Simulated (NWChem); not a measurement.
# GaH3N (SMILES [NH2][GaH]): UPBEOP/def2-TZVPP (smear 0.02 Eh)

We compute the energy of GaH3N. 

The results are computed with NWChem 7.3.0.

### Step 1. The structure to begin with

GaH3N has 5 atoms, charge 0, and is taken as a doublet. SMILES: `[NH2][GaH]`. The shape is that of a PBE0-D4/def2-TZVP optimisation.

Bond lengths: N1–Ga2 1.825 Å, N1–H3 1.008 Å, N1–H4 1.006 Å, Ga2–H5 1.594 Å. Angles: N1–Ga2–H5 116.9°, Ga2–N1–H3 123.8°, Ga2–N1–H4 124.3°, H3–N1–H4 111.9°.

### Step 2. A single-point energy at UPBEOP/def2-TZVPP (smear 0.02 Eh)

Input file gah3n.xyz:

```xyz
5
GaH3N
N     -0.211900    -0.684000     0.064700
Ga     0.815500     0.782900     0.417000
H     -0.946800    -0.701300    -0.625100
H     -0.115200    -1.569300     0.532000
H      0.508200     2.097900    -0.430100
```

Input file gah3n.nw:

```
start gah3n
title "GaH3N"
memory 2200 mb

geometry units angstroms noautosym nocenter noautoz
 load format xyz gah3n.xyz
end

basis "ao basis" spherical bse
 N library def2-TZVPP
 Ga library def2-TZVPP
 H library def2-TZVPP
end

dft
 xc pbeop
 mult 2
 grid fine
 convergence energy 1e-06
 direct
 iterations 50
 smear 0.02
 vectors input hcore
 mulliken
 print medium
end

task dft
```

On the command line:

```
nwchem gah3n.nw > gah3n.out
```

Output:

```text
Northwest Computational Chemistry Package (NWChem) 7.3.0
             --------------------------------------------------------

           Job information
           ---------------

    nwchem branch   = 7.3.0
    use scalapack   = T
    input           = gah3n.nw
    prefix          = gah3n.
    data base       = ./gah3n.db
    status          = startup
    nproc           =        1

           Memory information
           ------------------

    heap     =     72089598 doubles =      550.0 Mbytes
    stack    =     72089595 doubles =      550.0 Mbytes
    global   =    144179200 doubles =     1100.0 Mbytes (distinct from heap & stack)
    total    =    288358393 doubles =     2200.0 Mbytes
    verify   = yes
    hardfail = no

           Directory information
           ---------------------

  0 permanent = .
  0 scratch   = .

[... 31 lines left out ...]
            Nuclear Dipole moment (a.u.)
[... 85 lines left out ...]
          Convergence on gradient requested:  5.00D-04
[... 23 lines left out ...]
          Convergence aids based upon iterative change in
[... 25 lines left out ...]
 1-e energy   =       0.000000
[... 107 lines left out ...]
         Total DFT energy =    -1981.001759496092
[... 2 lines left out ...]
    Exchange-Corr. energy =      -82.639829857117
[... 876 lines left out ...]
                     DFT Final Beta Molecular Orbital Analysis
[... 966 lines left out ...]
   alpha    121
    beta    121
 overlap   1.000

     --------------------------
     Expectation value of S2:
     --------------------------
      <S2> =      0.7518 (Exact =     0.7500)

 center of mass
 --------------
 x =   1.15828766 y =   0.97198588 z =   0.64024138

 moments of inertia (a.u.)
 ------------------
         130.398993989023         -74.504952370256         -20.399049621988
         -74.504952370256          65.692604090705         -19.980612117252
         -20.399049621988         -19.980612117252         174.355355557421

     Multipole analysis of the density
     ---------------------------------

     L   x y z        total         alpha         beta         nuclear
     -   - - -        -----         -----         ----         -------
     0   0 0 0      0.000000    -21.000000    -20.000000     41.000000

     1   1 0 0     -0.201143    -23.137927    -20.986873     43.923657
[... 8 lines of this table left out ...]
     2   0 0 2    -17.906487    -22.795774    -17.532075     22.421362

 Task  times  cpu:       52.0s     wall:       52.0s
 Total times  cpu:       52.0s     wall:       52.0s
```

It took 53 s on 1 thread of INTEL XEON PLATINUM 8581C at 2.10GHz (Emerald Rapids), shared host; peak memory 0.12 GiB.

### Step 3. Results

Level: UPBEOP/def2-TZVPP (smear 0.02 Eh).

```
                          quantity           value
                      total energy  -1981.00176 Eh
                     dipole moment          1.09 D
HOMO energy (highest over α and β)        -4.32 eV
 LUMO energy (lowest over α and β)        -3.29 eV
                              ⟨S²⟩           0.752
```

**Reading.** Mulliken charges run from -0.32 on N1 to +0.13 on H3; they depend strongly on the basis.
